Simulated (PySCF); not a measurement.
**Rf⁹⁰⁺: dipole response in even-tempered 16s13p4d4f**

Aim: the static polarisability and the C₆ coefficient of Rf⁹⁰⁺, method by method.

The numbers are computed with PySCF 2.14.0 (unrestricted determinants in a Gaussian basis, no spin-orbit coupling in the energies), except any that are marked as measured or tabulated.

## (1) What is computed

* Element: rutherfordium (Z = 104)
* Basis: an uncontracted even-tempered set (16 s from 36 bohr⁻², ratio 2.5; 13 p from 47 bohr⁻², ratio 2.5; 4 d from 180 bohr⁻², ratio 2.7; 4 f from 260 bohr⁻², ratio 2.7)
* Hamiltonian: scalar relativity by spin-free X2C-1e
* State 1: Rf⁹⁰⁺: [Ne] 3s2 3p2, high-spin 3P determinant
* Methods: UHF, PBE0

The outer shells:

Rf90+ [Ne] 3s2 3p2
```
[Ne] core
3s [↑↓]
3p [↑ ][↑ ][  ]
```

The runs were made by one driver on top of PySCF. The scripts below sum up each run's settings (the driver also hands on starting orbitals that pick excited configurations, and frozen orbitals as a list rather than a count), and the logs come from the driver's own runs. The driver starts from symmetry-adapted Hartree-Fock orbitals, holds the occupation by maximum overlap and uses a logarithmic radial grid for functionals, so a plain start would take other cycles.

The integrals over 103 functions and the set-up took 0.22 s of CPU time.

## (2) Rf⁹⁰⁺, method by method

UHF:

input.py

```python
from pyscf import gto, scf, dft, mp, cc
mol = gto.M(atom="Rf 0 0 0", charge=90, spin=2, symmetry="D2h",
            basis=gto.etbs([(0, 16, 36, 2.5), (1, 13, 47, 2.5), (2, 4, 180, 2.7), (3, 4, 260, 2.7)]),
            nucmod="G")
mf = scf.UHF(mol).sfx2c1e()
mf.irrep_nelec = {'Ag': (3, 3), 'B1u': (2, 1), 'B2u': (2, 1), 'B3u': (1, 1)}
mf.kernel()
```

Standard output:

```text
damping factor = 0
level_shift factor = 0
DIIS = <class 'pyscf.scf.diis.CDIIS'>
diis_start_cycle = 1
diis_space = 10
diis_damp = 0
SCF conv_tol = 1e-09
SCF conv_tol_grad = None
number electrons alpha = 8  beta = 6
cycle= 1 E= -26551.7493287167  delta_E= -0.00585  |g|= 0.0548  |ddm|= 0.0118
cycle= 2 E= -26551.7493490868  delta_E= -2.04e-05  |g|= 0.00365  |ddm|= 0.000687
cycle= 3 E= -26551.7493491756  delta_E= -8.88e-08  |g|= 1.5e-05  |ddm|= 4.75e-05
cycle= 4 E= -26551.7493491756  delta_E= -1.82e-11  |g|= 2.15e-07  |ddm|= 7.6e-08
converged SCF energy = -26551.7493491756  <S^2> = 2.0000766  2S+1 = 3.000051
```

It used 16 s of CPU time after the integrals (shared host).

Orbital energies by shell (radii are means over both spins):

```
shell  electrons  mean orbital energy (eV)  spread (eV)  rms radius (bohr)
 1s α          1                 -167438.4            0             0.0125
 1s β          1                 -167413.0            0             0.0125
 2s α          1                  -40304.1            0             0.0502
 2s β          1                  -40288.0            0             0.0502
 2p α          3                  -34013.1       17.453             0.0489
 2p β          3                  -33981.5       17.475             0.0489
 3s α          1                  -16149.3            0              0.123
 3s β          1                  -16060.0            0              0.123
 3p α          2                  -14353.0            0              0.128
```

⟨S²⟩ = 2.000, ⟨L²⟩ = 2.00.

The driver then solved the coupled dipole response at imaginary frequencies: mean α = 0.0002619 bohr³ (xx, yy, zz: 0.0003301, 0.0002277, 0.0002277), C₆ = 4.115e-06 au for a like pair.

Spin-orbit coupling is strong in this species (close to jj coupling), so the high-spin LS determinant is a model state, not a physical level.

PBE0:

Changes to input.py:

```diff
@@ -4,3 +4,3 @@
             nucmod="G")
-mf = scf.UHF(mol).sfx2c1e()
+mf = dft.UKS(mol, xc="PBE0").sfx2c1e()
 mf.irrep_nelec = {'Ag': (3, 3), 'B1u': (2, 1), 'B2u': (2, 1), 'B3u': (1, 1)}
```

Standard output:

```text
damping factor = 0
level_shift factor = 0
DIIS = <class 'pyscf.scf.diis.CDIIS'>
diis_start_cycle = 1
diis_space = 10
diis_damp = 0
SCF conv_tol = 1e-09
SCF conv_tol_grad = None
number electrons alpha = 8  beta = 6
XC functionals = PBE0
    C. Adamo and V. Barone.,  J. Chem. Phys. 110, 6158 (1999)
    M. Ernzerhof and G. E. Scuseria.,  J. Chem. Phys. 110, 5029 (1999)
cycle= 1 E= -26557.3900215791  delta_E= -0.0247  |g|= 0.0539  |ddm|= 0.0107
cycle= 2 E= -26557.3900236888  delta_E= -2.11e-06  |g|= 0.000895  |ddm|= 0.000217
cycle= 3 E= -26557.3900236905  delta_E= -1.71e-09  |g|= 2.74e-05  |ddm|= 6.3e-06
cycle= 4 E= -26557.3900236905  delta_E= -3.64e-12  |g|= 8.28e-07  |ddm|= 2.31e-07
converged SCF energy = -26557.3900236905  <S^2> = 2.0000303  2S+1 = 3.0000202
```

It used 19 s of CPU time after the integrals (shared host).

The driver then solved the coupled dipole response at imaginary frequencies: mean α = 0.0002606 bohr³ (xx, yy, zz: 0.0003284, 0.0002267, 0.0002267), C₆ = 4.086e-06 au for a like pair.

Radial density 4πr²ρ of Rf⁹⁰⁺ at UHF, without picture-change correction:

```
r (bohr)  density  spin density
0.000221     16.9         0.000
0.000372     29.2         0.001
0.000626     49.0         0.002
 0.00105     77.7         0.009
 0.00177      115         0.034
 0.00298      154         0.136
 0.00501      174         0.532
 0.00843      154         1.868
  0.0142      123         5.205
  0.0239      158         8.674
  0.0401      173         3.395
  0.0675     70.9         3.735
   0.113     46.5        20.651
   0.191     7.47         4.198
   0.321   0.0546         0.033
```

## (3) Polarisabilities and C₆

Rf⁹⁰⁺, in atomic units:

```
method     mean α  C₆ (like pair)      S(−4)
   UHF  0.0002619       4.115e-06  5.109e-08
  PBE0  0.0002606       4.086e-06  5.061e-08
```

α(iu) at PBE0:

```
u (hartree)  α(iu) (bohr³)
          0      0.0002606
       8.00      0.0002574
       16.0      0.0002483
       32.0      0.0002180
       48.0      0.0001822
       64.0      0.0001495
       80.0      0.0001228
        120      7.947e-05
        160      5.660e-05
        240      3.528e-05
        400      2.036e-05
```

## (4) Results

| quantity | value |
| --- | --- |
| α of Rf⁹⁰⁺ | 0.0002606 (PBE0) to 0.0002619 (UHF) bohr³ |

A single London oscillator with the computed α and C₆ of Rf⁹⁰⁺ at UHF would have ω = 4 C₆ / (3 α²) = 80.0 hartree. All values hold for this basis alone; no basis-set limit was taken.
